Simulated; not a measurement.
# C2H4OSe: rigid scan of one bond angle, by script

Wanted for C2H4OSe: a rigid scan of one bond angle. SMILES: [SeH]C1CO1.

All numbers are computed with an electronic-structure code through its Python package. Level of theory: PBE0/def2-SVP.

**1. The system**

Bond lengths: Se1–C2 1.960 Å, C2–C3 1.460 Å, C2–O4 1.467 Å, C3–O4 1.409 Å, Se1–H5 1.522 Å, C2–H6 1.107 Å, C3–H7 1.080 Å, C3–H8 1.170 Å. Angles: Se1–C2–C3 114.3°, Se1–C2–O4 109.3°, Se1–C2–H6 124.8°, C3–C2–O4 57.6°, C3–C2–H6 117.4°, O4–C2–H6 113.7°, C2–Se1–H5 89.7°, C2–C3–O4 61.5°, C2–C3–H7 120.1°, C2–C3–H8 117.1°, O4–C3–H7 113.9°, O4–C3–H8 105.8°, H7–C3–H8 120.7°, C2–O4–C3 61.0°.

The script holds or builds the structure itself.

**2. The script**

c2h4ose.py

```python
"""Bending curve of C2H4OSe."""

import dft as az
from ase import Atoms

config = {
    "basis": "def2-SVP",
    "xc": "pbe0",
    "force_tol": 0.02,
}


def main() -> None:
    atoms = Atoms(["Se", "C", "C", "O", "H", "H", "H", "H"], positions=[
        (-0.0816, 0.707, 1.8199),
        (-0.4702, 0.3461, -0.0669),
        (0.5788, -0.3905, -0.7656),
        (0.5345, 1.0115, -0.9036),
        (-0.8929, -0.5185, 2.214),
        (-1.483, 0.3359, -0.5125),
        (0.3501, -0.9274, -1.6749),
        (1.5564, -0.6211, -0.1664),
    ])

    # relax first, so that the scan starts from a minimum
    first = (
        az.Crystal.molecule_from_ase(atoms).calculation()
        .basis(gaussian=config["basis"])
        .functional(config["xc"])
        .relax(force_tolerance=config["force_tol"], max_steps=80)
    )
    atoms.positions = first.run(threads=1).report["positions_ang"]

    rows = []
    for angle in [90, 100, 110, 120, 135, 150, 165, 179]:
        bent = atoms.copy()
        bent.set_angle(1, 0, 4, angle, indices=[4])
        calculation = (
            az.Crystal.molecule_from_ase(bent).calculation()
            .basis(gaussian=config["basis"])
            .functional(config["xc"])
        )
        rows.append((angle, calculation.run(threads=1).report["free_energy_ev"]))
    floor = min(e for _, e in rows)
    for angle, e in rows:
        print(f"angle C1-Se0-H4 = {angle:3d} deg   {1000 * (e - floor):9.1f} meV")


if __name__ == "__main__":
    main()
```

**3. The input behind the calls**

The engine receives this input (first run):

```yaml
crystal:
  periodic: [false, false, false]
  atoms:
    - { symbol: Se, position_ang: [-0.0816, 0.707, 1.8199] }
    - { symbol: C, position_ang: [-0.4702, 0.3461, -0.0669] }
    - { symbol: C, position_ang: [0.5788, -0.3905, -0.7656] }
    - { symbol: O, position_ang: [0.5345, 1.0115, -0.9036] }
    - { symbol: H, position_ang: [-0.8929, -0.5185, 2.214] }
    - { symbol: H, position_ang: [-1.483, 0.3359, -0.5125] }
    - { symbol: H, position_ang: [0.3501, -0.9274, -1.6749] }
    - { symbol: H, position_ang: [1.5564, -0.6211, -0.1664] }
basis:
  gaussian:
    orbitals: def2-SVP
hamiltonian:
  xc: pbe0
relax:
  f_tol: 0.02
  max_steps: 80
```

**4. Launch**

Started as:

```sh
> python c2h4ose.py
```

Standard output:

```text
angle C1-Se0-H4 =  90 deg         0.0 meV
angle C1-Se0-H4 = 100 deg        12.9 meV
angle C1-Se0-H4 = 110 deg       160.8 meV
angle C1-Se0-H4 = 120 deg       430.1 meV
angle C1-Se0-H4 = 135 deg      1031.1 meV
angle C1-Se0-H4 = 150 deg      1810.6 meV
angle C1-Se0-H4 = 165 deg      2635.7 meV
angle C1-Se0-H4 = 179 deg      3127.4 meV
```

Wall time 56 s (1 thread of Arm Neoverse V2, shared host); peak memory 0.28 GiB.

**5. The relaxation of run 0, step by step**

Step by step:

| step | E - E(step 1) (eV) | largest force component (eV/Å) |
| --- | --- | --- |
| 1 | 0.0000 | 2.5771 |
| 2 | -0.3104 | 0.9794 |
| 3 | -0.3679 | 0.5731 |
| 4 | -0.3731 | 0.3102 |
| 5 | -0.3843 | 0.1865 |
| 6 | -0.3856 | 0.0241 |
| 7 | -0.3856 | 0.0364 |
| 8 | -0.3857 | 0.0147 |

Step 1 is the start.

Before: Bond lengths: Se1–C2 1.960 Å, C2–C3 1.460 Å, C2–O4 1.467 Å, C3–O4 1.409 Å, Se1–H5 1.522 Å, C2–H6 1.107 Å, C3–H7 1.080 Å, C3–H8 1.170 Å. Angles: Se1–C2–C3 114.3°, Se1–C2–O4 109.3°, Se1–C2–H6 124.8°, C3–C2–O4 57.6°, C3–C2–H6 117.4°, O4–C2–H6 113.7°, C2–Se1–H5 89.7°, C2–C3–O4 61.5°, C2–C3–H7 120.1°, C2–C3–H8 117.1°, O4–C3–H7 113.9°, O4–C3–H8 105.8°, H7–C3–H8 120.7°, C2–O4–C3 61.0°.

After: Bond lengths: Se1–C2 1.943 Å, C2–C3 1.464 Å, C2–O4 1.394 Å, C3–O4 1.415 Å, Se1–H5 1.472 Å, C2–H6 1.098 Å, C3–H7 1.098 Å, C3–H8 1.097 Å. Angles: Se1–C2–C3 121.4°, Se1–C2–O4 113.6°, Se1–C2–H6 114.1°, C3–C2–O4 59.3°, C3–C2–H6 120.3°, O4–C2–H6 115.9°, C2–Se1–H5 94.0°, C2–C3–O4 57.9°, C2–C3–H7 119.7°, C2–C3–H8 118.7°, O4–C3–H7 115.4°, O4–C3–H8 115.8°, H7–C3–H8 116.1°, C2–O4–C3 62.8°.

Run 0 is this relaxation; the runs after it count from 1.

**6. The engine's runs**

From the records of these 8 runs:

```csv
run,energy from run 1 (eV),SCF cycles,CPU time (s)
1,0.0000,17,2.8
2,0.0129,17,2.8
3,0.1608,17,2.8
4,0.4301,17,2.7
5,1.0311,17,2.8
6,1.8106,19,2.8
7,2.6357,19,3
8,3.1274,21,3
```

**7. What came out**

```
                    quantity                    value
               runs compared                        8
angle C1-Se0-H4 (as printed)  179 deg      3127.4 meV
```

**Reading.** All 8 runs converged (17 to 21 cycles). Run 0: The relaxation took 7 moves; the largest shift is 0.164 Å, of atom 5 (H). The scan is rigid, and the energies are electronic, in a modest basis. The zero is the lowest point of the grid, which needn't be the minimum.
